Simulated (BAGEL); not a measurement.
# ScNH3OF (SMILES [NH2][Sc]([OH])[F]): HF/STO-3G (density fitting with qzvpp-jkfit)

Aim: the energy change on altering one bond length of ScNH3OF at HF/STO-3G (density fitting with qzvpp-jkfit), from 2 runs. 

The calculation is run with BAGEL 1.2.2.

1 further run of the same task is left out (it didn't finish). Runs told in other sessions of the task aren't counted.

**1. The molecule**

ScNH3OF: 7 atoms, total charge 0, spin state singlet. SMILES: `[NH2][Sc]([OH])[F]`. Geometry: a GFN2-xTB relaxation, a rough one for these elements and not checked as a minimum. This is one conformer, not always the lowest.

Bond lengths: N1–Sc2 1.991 Å, Sc2–O3 1.795 Å, Sc2–F4 1.796 Å, N1–H5 1.023 Å, N1–H6 1.019 Å, O3–H7 0.957 Å. Angles: N1–Sc2–O3 128.1°, N1–Sc2–F4 114.5°, O3–Sc2–F4 117.4°, Sc2–N1–H5 121.8°, Sc2–N1–H6 133.5°, Sc2–O3–H7 179.2°, H5–N1–H6 104.7°.

**2. The energy at HF/STO-3G (density fitting with qzvpp-jkfit)**

Contents of calc.json:

```json
{ "bagel": [

{
  "title": "molecule",
  "basis": "sto-3g",
  "df_basis": "qzvpp-jkfit",
  "angstrom": true,
  "geometry": [
    { "atom": "N", "xyz": [      -0.833780,       1.224490,      -0.171300 ] },
    { "atom": "Sc", "xyz": [       0.059420,      -0.554960,      -0.167760 ] },
    { "atom": "O", "xyz": [       1.507520,      -1.064300,       0.762670 ] },
    { "atom": "F", "xyz": [      -0.708050,      -1.776030,      -1.237700 ] },
    { "atom": "H", "xyz": [      -1.657330,       1.413480,      -0.748490 ] },
    { "atom": "H", "xyz": [      -0.649910,       2.102190,       0.312810 ] },
    { "atom": "H", "xyz": [       2.282130,      -1.344860,       1.249780 ] }
  ]
},

{ "title": "hf" },

{ "title": "print", "file": "orbitals.molden", "orbitals": true }

]}
```

Started as:

```console
BAGEL_NUM_THREADS=1 BAGEL calc.json > calc.out
```

Standard output:

```text
* using 1 threads per process

  ===============================================================
  ===============================================================

  *** Geometry ***

  { "atom" : "N", "xyz" : [     -1.575616,      2.313951,     -0.323710 ] },
  { "atom" : "Sc", "xyz" : [      0.112288,     -1.048722,     -0.317020 ] },
  { "atom" : "O", "xyz" : [      2.848800,     -2.011236,      1.441237 ] },
  { "atom" : "F", "xyz" : [     -1.338021,     -3.356210,     -2.338914 ] },
  { "atom" : "H", "xyz" : [     -3.131900,      2.671090,     -1.414441 ] },
  { "atom" : "H", "xyz" : [     -1.228152,      3.972563,      0.591125 ] },
  { "atom" : "H", "xyz" : [      4.312601,     -2.541417,      2.361742 ] },

  Number of auxiliary basis functions:      549

  Since a DF basis is specified, we compute 2- and 3-index integrals:
    o Being stored without compression. Storage requirement is 0.006 GB

  Number of basis functions:       36
  Number of electrons      :       48

    * METHOD: MOLECULE                             0.21

  *** RHF ***

  === Nuclear Repulsion ===
   206.9858930753

      * DIIS with orbital gradients will be used.

  === RHF iteration (sto-3g) ===
      0       -979.67024273          0.01563331           0.04
      1       -979.75917609          0.00640153           0.03
      2       -979.77320220          0.00096870           0.03
      3       -979.77378320          0.00024524           0.03
      4       -979.77381729          0.00008516           0.03
      5       -979.77382261          0.00001641           0.03
      6       -979.77382284          0.00000372           0.03
      7       -979.77382285          0.00000086           0.03
      8       -979.77382285          0.00000026           0.03
      9       -979.77382285          0.00000008           0.03
     10       -979.77382285          0.00000003           0.03
     11       -979.77382285          0.00000001           0.03
     12       -979.77382285          0.00000000           0.03
    * SCF iteration converged.

    * Permanent dipole moment:
           (   -0.449235,    -0.293066,    -0.453737) a.u.

    * METHOD: HF                                   0.58

    * METHOD: PRINT                                0.00

  ===============================================================
```

Wall time 0.96 s (1 thread of Arm Neoverse V2, shared host); peak memory 0.084 GiB.

**3. The distorted shape**

Contents of input.json:

```json
{ "bagel" : [

{
  "title" : "molecule",
  "basis" : "sto-3g",
  "df_basis" : "qzvpp-jkfit",
  "angstrom" : true,
  "geometry" : [
    { "atom" : "N", "xyz" : [   -0.710224,    1.196136,   -0.084705 ] },
    { "atom" : "Sc", "xyz" : [    0.182976,   -0.583314,   -0.081165 ] },
    { "atom" : "O", "xyz" : [    1.631076,   -1.092654,    0.849265 ] },
    { "atom" : "F", "xyz" : [   -0.584494,   -1.804384,   -1.151105 ] },
    { "atom" : "H", "xyz" : [   -1.657330,    1.413480,   -0.748490 ] },
    { "atom" : "H", "xyz" : [   -0.526354,    2.073836,    0.399405 ] },
    { "atom" : "H", "xyz" : [    2.405686,   -1.373214,    1.336375 ] }
  ]
},
{ "title" : "hf", "charge" : 0 },
{ "title" : "print", "file" : "orbitals.molden", "orbitals" : true }

]}
```

Started as:

```console
BAGEL_NUM_THREADS=1 BAGEL input.json > input.out
```

Standard output:

```text
* using 1 threads per process

  ===============================================================
  ===============================================================

  *** Geometry ***

  { "atom" : "N", "xyz" : [     -1.342129,      2.260369,     -0.160069 ] },
  { "atom" : "Sc", "xyz" : [      0.345775,     -1.102304,     -0.153380 ] },
  { "atom" : "O", "xyz" : [      3.082287,     -2.064817,      1.604878 ] },
  { "atom" : "F", "xyz" : [     -1.104534,     -3.409792,     -2.175273 ] },
  { "atom" : "H", "xyz" : [     -3.131900,      2.671090,     -1.414441 ] },
  { "atom" : "H", "xyz" : [     -0.994665,      3.918982,      0.754766 ] },
  { "atom" : "H", "xyz" : [      4.546088,     -2.594998,      2.525383 ] },

  Number of auxiliary basis functions:      549

  Since a DF basis is specified, we compute 2- and 3-index integrals:
    o Being stored without compression. Storage requirement is 0.006 GB

  Number of basis functions:       36
  Number of electrons      :       48

    * METHOD: MOLECULE                             0.21

  *** RHF ***

  === Nuclear Repulsion ===
   206.2560112650

      * DIIS with orbital gradients will be used.

  === RHF iteration (sto-3g) ===
      0       -979.65089016          0.01584963           0.03
      1       -979.74112283          0.00651395           0.03
      2       -979.75569228          0.00099121           0.03
      3       -979.75629720          0.00023342           0.03
      4       -979.75632923          0.00008358           0.03
      5       -979.75633416          0.00001711           0.03
      6       -979.75633440          0.00000429           0.03
      7       -979.75633441          0.00000143           0.03
      8       -979.75633441          0.00000038           0.03
      9       -979.75633441          0.00000011           0.03
     10       -979.75633441          0.00000004           0.03
     11       -979.75633441          0.00000001           0.03
     12       -979.75633441          0.00000001           0.03
    * SCF iteration converged.

    * Permanent dipole moment:
           (   -0.459102,    -0.308357,    -0.467621) a.u.

    * METHOD: HF                                   0.47

    * METHOD: PRINT                                0.00

  ===============================================================
```

Wall time 0.85 s (1 thread of Arm Neoverse V2, shared host); peak memory 0.084 GiB.

**4. Summary of results**

At HF/STO-3G (density fitting with qzvpp-jkfit):

| quantity | value |
| --- | --- |
| first shape: total energy | -979.77382 Eh |
| first shape: dipole moment | 1.79 D |
| first shape: HOMO energy | -8.01 eV |
| first shape: LUMO energy | 4.92 eV |
| first shape: HOMO–LUMO gap | 12.93 eV |
| distorted shape: total energy | -979.75633 Eh |
| distorted shape: dipole moment | 1.84 D |
| distorted shape: HOMO energy | -7.95 eV |
| distorted shape: LUMO energy | 4.91 eV |
| distorted shape: HOMO–LUMO gap | 12.86 eV |
| energy change with the N1–H5 bond stretched from 1.023 to 1.177 Å | 0.476 eV |

With the N1–H5 bond stretched from 1.023 to 1.177 Å the energy rises by 0.48 eV (11.0 kcal/mol). The first shape isn't relaxed at this level, so the change isn't measured from a minimum. The minimal basis adds a large error of its own.
